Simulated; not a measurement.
# NbHCl2O2: single points with varied inputs

Program: an electronic-structure code, Gaussian basis. Level of theory: the settings change from run to run. These are calculated values, not measurements.

## (1) The geometry

An earlier PBE0-D4/def2-TZVP relaxation fixed the geometry. Nb takes a core potential in def2 sets; no spin-orbit term is included.

SMILES `[O]=[Nb]([OH])([Cl])[Cl]`, 6 atoms, charge 0, spin multiplicity 1.

Atoms are counted from 1 here; the program's logs count them from 0.

Bond lengths: O1–Nb2 1.682 Å, Nb2–O3 1.871 Å, Nb2–Cl4 2.291 Å, Nb2–Cl5 2.291 Å, O3–H6 0.960 Å. Angles: O1–Nb2–O3 107.5°, O1–Nb2–Cl4 108.3°, O1–Nb2–Cl5 108.3°, O3–Nb2–Cl4 110.4°, O3–Nb2–Cl5 110.4°, Cl4–Nb2–Cl5 111.8°, Nb2–O3–H6 129.9°.

## (2) r2SCAN/ANO-RCC-VTZP

Options: multiplicity 3, D3(BJ) dispersion.

File in.yaml:

```yaml
crystal:
  periodic: [false, false, false]
  atoms:
    - {symbol: O, position_ang: [-1.413720, -0.064473, 1.067407]}
    - {symbol: Nb, position_ang: [-0.305669, 0.113167, -0.185292]}
    - {symbol: O, position_ang: [1.360888, -0.446724, 0.455601]}
    - {symbol: Cl, position_ang: [-0.974389, -1.209925, -1.931517]}
    - {symbol: Cl, position_ang: [-0.231862, 2.325800, -0.773369]}
    - {symbol: H, position_ang: [1.606753, -0.781846, 1.321069]}
basis:
  gaussian: {orbitals: ANO-RCC-VTZP}
magnetization: {spin_polarized: true, initial_magnetization: 2}
hamiltonian: {xc: {name: r2SCAN}, dispersion: d3bj}
```

Started as:

```bash
$ dft run in.yaml --threads 4 --pin off --events-out ev --progress --plain --max-ram 10444MiB
```

Q: Estimate wall time and peak memory on 4 threads of Intel Xeon 6975P-C, shared host.

About 67 s, with a peak of 1.2 GiB.
